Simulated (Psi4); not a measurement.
**AgF (SMILES [F][Ag]) at B2PLYP/def2-TZVP (core potential, density fitting for correlation)**

What is the energy change on altering one bond length of AgF at B2PLYP/def2-TZVP (core potential, density fitting for correlation)? 

The results are computed with Psi4 1.11.

## (1) The structure to begin with

AgF: 2 atoms, total charge 0, spin state singlet. As SMILES, `[F][Ag]`. Geometry: relaxed at PBE0-D4/def2-TZVP.

Bond lengths: F1–Ag2 1.986 Å.

## (2) The energy at B2PLYP/def2-TZVP (core potential, density fitting for correlation)

agf.xyz

```xyz
2
AgF
F      0.860000    -0.334300     0.425600
Ag    -0.830500     0.274100    -0.421500
```

agf.py

```python
import psi4

psi4.set_memory('1600 MB')
psi4.set_num_threads(1)
psi4.set_output_file('psi4.out', False)

with open('agf.xyz') as f:
    atoms = ''.join(f.readlines()[2:])
molecule = psi4.geometry('0 1\n' + atoms + 'symmetry c1\nno_reorient\nno_com')

psi4.set_options({
    'basis': 'def2-TZVP',
    'puream': True,
    'e_convergence': 1e-09,
    'd_convergence': 1e-08,
    'scf_type': 'pk',
    'dft_radial_points': 99,
    'dft_spherical_points': 590,
    'num_frozen_docc': 1,
})

result, w = psi4.energy("b2plyp", return_wfn=True)
print('E =', round(result, 9))
```

Run with:

```sh
$ python agf.py
```

psi4.out:

```text
[...]
    !!!  WARNING: ECP capability is in beta. Please check occupations closely.  !!!
[...]
  Running in c1 symmetry.
[...]
  Nuclear repulsion =   45.555955651914481
[...]
  Multiplicity = 1
[...]
  Nalpha       = 14
  Nbeta        = 14
[...]
    Number of basis functions: 71
[...]
   @RKS iter   1:  -246.29679478927204   -4.92845e-01   8.45285e-03 DIIS/ADIIS
[...]
   @RKS iter  12:  -246.43588035464902   -3.12639e-12   3.26570e-09 DIIS
[...]
    Orbital Energies [Eh]
    ---------------------
    Doubly Occupied:
       1A    -25.206258     2A     -4.014532     3A     -2.550126
       4A     -2.550114     5A     -2.550114     6A     -1.170714
       7A     -0.471551     8A     -0.452040     9A     -0.452040
      10A     -0.437760    11A     -0.437760    12A     -0.356486
      13A     -0.356486    14A     -0.341526
[...]
  @RKS Final Energy:  -246.43588035464902
   => Energetics <=
    Nuclear Repulsion Energy =             45.5559556519144806
    One-Electron Energy =                -492.8552404248601988
    Two-Electron Energy =                 212.7293253464993938
    DFT Exchange-Correlation Energy =     -11.8659209282026907
    Empirical Dispersion Energy =           0.0000000000000000
    VV10 Nonlocal Energy =                  0.0000000000000000
    Total Energy =                       -246.4358803546490151
[...]
 Multipole Moments:
 ------------------------------------------------------------------------------------
     Multipole            Electronic (a.u.)      Nuclear  (a.u.)        Total (a.u.)
 ------------------------------------------------------------------------------------
 L = 1.  Multiply by 2.5417464519 to convert [e a0] to [Debye]
 Dipole X            :         13.0500758          -15.1924532           -2.1423774
 Dipole Y            :         -3.3848580            4.1558857            0.7710277
 Dipole Z            :          6.8219315           -7.8954647           -1.0735332
 Magnitude           :                                                    2.5172879
[...]
```

Standard output:

```text
E = -246.666882039
```

Run time: 6.9 s. Hardware: 1 thread of AMD EPYC 7R43 (Zen 3), shared host; peak memory 0.44 GiB.

## (3) The distorted shape, same level

agf.in

```
memory 1600 mb

molecule {
  F      1.113589    -0.425565     0.552672
  Ag    -0.830500     0.274100    -0.421500
  symmetry c1
}

set {
  basis def2-TZVP
  reference rks
  puream true
  e_convergence 1e-09
  d_convergence 1e-08
  scf_type pk
  dft_radial_points 99
  dft_spherical_points 590
  num_frozen_docc 1
}

energy('b2plyp')
```

Run with:

```sh
$ psi4 -n 1 agf.in agf.out
```

agf.out:

```text
[...]
    !!!  WARNING: ECP capability is in beta. Please check occupations closely.  !!!
[...]
  Running in c1 symmetry.
[...]
  Nuclear repulsion =   39.613589525736515
[...]
  Multiplicity = 1
[...]
  Nalpha       = 14
  Nbeta        = 14
[...]
    Number of basis functions: 71
[...]
   @RKS iter   1:  -246.27325786037096   -5.63445e-01   8.59657e-03 DIIS/ADIIS
[...]
   @RKS iter  12:  -246.42220749096921   -7.78755e-12   7.56853e-09 DIIS
[...]
    Orbital Energies [Eh]
    ---------------------
    Doubly Occupied:
       1A    -25.179424     2A     -4.030115     3A     -2.567216
       4A     -2.567216     5A     -2.564132     6A     -1.130683
       7A     -0.458988     8A     -0.455635     9A     -0.455635
      10A     -0.454821    11A     -0.454821    12A     -0.336521
      13A     -0.336521    14A     -0.333097
[...]
  @RKS Final Energy:  -246.42220749096921
   => Energetics <=
    Nuclear Repulsion Energy =             39.6135895257365149
    One-Electron Energy =                -480.9975149268461792
    Two-Electron Energy =                 206.8141688148548099
    DFT Exchange-Correlation Energy =     -11.8524509047143738
    Empirical Dispersion Energy =           0.0000000000000000
    VV10 Nonlocal Energy =                  0.0000000000000000
    Total Energy =                       -246.4222074909692139
[...]
 Multipole Moments:
 ------------------------------------------------------------------------------------
     Multipole            Electronic (a.u.)      Nuclear  (a.u.)        Total (a.u.)
 ------------------------------------------------------------------------------------
 L = 1.  Multiply by 2.5417464519 to convert [e a0] to [Debye]
 Dipole X            :         -0.0000000            0.0000000           -0.0000000
 Dipole Y            :          0.0000000           -0.0000000            0.0000000
 Dipole Z            :        -23.6628965           20.6117982           -3.0510984
 Magnitude           :                                                    3.0510984
[...]
```

Wall time 6 s (1 thread of AMD EPYC 7R43 (Zen 3), shared host); peak memory 0.43 GiB.

## (4) Summary of results

At B2PLYP/def2-TZVP (core potential, density fitting for correlation), 1 core orbital frozen:

```
                                                          quantity          value
                                         first shape: total energy  -246.66688 Eh
                    first shape: HOMO energy (SCF part's orbitals)       -9.29 eV
                    first shape: LUMO energy (SCF part's orbitals)       -2.26 eV
                  first shape: HOMO–LUMO gap (SCF part's orbitals)        7.03 eV
                                     distorted shape: total energy  -246.65215 Eh
                distorted shape: HOMO energy (SCF part's orbitals)       -9.06 eV
                distorted shape: LUMO energy (SCF part's orbitals)       -2.72 eV
              distorted shape: HOMO–LUMO gap (SCF part's orbitals)        6.35 eV
energy change with the F1–Ag2 bond stretched from 1.986 to 2.284 Å       0.401 eV
```

What this shows: With the F1–Ag2 bond stretched from 1.986 to 2.284 Å the energy rises by 0.40 eV (9.2 kcal/mol). The first shape isn't relaxed at this level, so the change isn't measured from a minimum.
